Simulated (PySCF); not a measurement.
# CrO3 (chromic anhydride): PBE0/def2-SVP

Aim: the energy change on altering one bond length of CrO3 (chromic anhydride) at PBE0/def2-SVP, from 2 runs. 

The calculation is run with PySCF 2.14.0.

1 further run of the same task is left out (set aside as unsound or not needed).

### 1 The system as given

CrO3: 4 atoms, total charge 0, spin state singlet. SMILES: `[O]=[Cr](=[O])=[O]`. The shape is that of a PBE0-D4/def2-TZVP optimisation.

Bond lengths: O1–Cr2 1.563 Å, Cr2–O3 1.563 Å, Cr2–O4 1.563 Å. Angles: O1–Cr2–O3 115.3°, O1–Cr2–O4 115.3°, O3–Cr2–O4 115.3°.

### 2 The energy at PBE0/def2-SVP

input.py

```python
from pyscf import gto, dft

mol = gto.M(
    atom='''
O       -1.163680      -0.584640       0.796540
Cr       0.035750       0.194420       0.166920
O        1.408990      -0.550380       0.205610
O       -0.281060       0.940610      -1.169070
''',
    max_memory=1860,
    basis='def2-svp',
    verbose=4,
)

ks = dft.RKS(mol, xc='pbe0')
ks.grids.level = 5
ks.conv_tol = 1e-10
ks.kernel()
if not ks.converged:
    ks = ks.newton().run(ks.mo_coeff, ks.mo_occ)

e_tot = ks.e_tot
print(f'total energy: {e_tot:.8f} hartree')
```

The run is started by

```console
$ OMP_NUM_THREADS=1 python input.py
```

Standard output:

```text
PySCF version 2.14.0

[INPUT] num. atoms = 4
[INPUT] num. electrons = 48
[INPUT] charge = 0
[INPUT] spin (= nelec alpha-beta = 2S) = 0
[INPUT] symmetry False subgroup None
[INPUT] Mole.unit = angstrom
[INPUT] Symbol           X                Y                Z      unit          X                Y                Z       unit  Magmom
[INPUT]  1 O     -1.163680000000  -0.584640000000   0.796540000000 AA   -2.199036496634  -1.104809481466   1.505242447261 Bohr   0.0
[INPUT]  2 Cr     0.035750000000   0.194420000000   0.166920000000 AA    0.067557708953   0.367400553138   0.315433084712 Bohr   0.0
[INPUT]  3 O      1.408990000000  -0.550380000000   0.205610000000 AA    2.662605212251  -1.040067464438   0.388546588472 Bohr   0.0
[INPUT]  4 O     -0.281060000000   0.940610000000  -1.169070000000 AA   -0.531126424570   1.777495290027  -2.209222120445 Bohr   0.0

[... 65 lines left out ...]
converged SCF energy = -1269.3223794295
total energy: -1269.32237943 hartree
```

It took 17 s on 1 thread of Arm Neoverse V2, shared host; peak memory 0.37 GiB.

### 3 The distorted shape, same level

run.py

```python
from pyscf import gto, dft

molecule = gto.M(
    atom='''
O     -2.539042    -1.325650     1.683721
Cr     0.067558     0.367401     0.315433
O      2.662605    -1.040067     0.388547
O     -0.531126     1.777495    -2.209222
''',
    spin=0,
    verbose=3,
    basis='def2-svp',
    unit='bohr',
    max_memory=1860,
)

ks = dft.RKS(molecule, xc='pbe0')
ks.grids.level = 5
ks.conv_tol = 1e-10
ks.kernel()
if not ks.converged:
    ks = ks.newton().run(ks.mo_coeff, ks.mo_occ)

etot = ks.e_tot
print('E = %.10f Eh' % etot)
```

The run is started by

```console
$ OMP_NUM_THREADS=1 python run.py
```

Standard output:

```text
converged SCF energy = -1269.28220005707
E = -1269.2822000571 Eh
```

Run time: 28 s. Hardware: 1 thread of Arm Neoverse V2, shared host; peak memory 0.37 GiB.

### 4 What came out

Level: PBE0/def2-SVP.

```
                                                          quantity           value
                                         first shape: total energy  -1269.32238 Eh
                                        first shape: dipole moment          2.81 D
                                          first shape: HOMO energy        -9.30 eV
                                          first shape: LUMO energy        -5.22 eV
                                        first shape: HOMO–LUMO gap         4.08 eV
                                     distorted shape: total energy  -1269.28220 Eh
                                    distorted shape: dipole moment          3.05 D
                                      distorted shape: HOMO energy        -8.88 eV
                                      distorted shape: LUMO energy        -5.53 eV
                                    distorted shape: HOMO–LUMO gap         3.35 eV
energy change with the O1–Cr2 bond stretched from 1.563 to 1.797 Å        1.093 eV
```

With the O1–Cr2 bond stretched from 1.563 to 1.797 Å the energy rises by 1.09 eV (105 kJ/mol). The first shape isn't relaxed at this level, so the change isn't measured from a minimum.
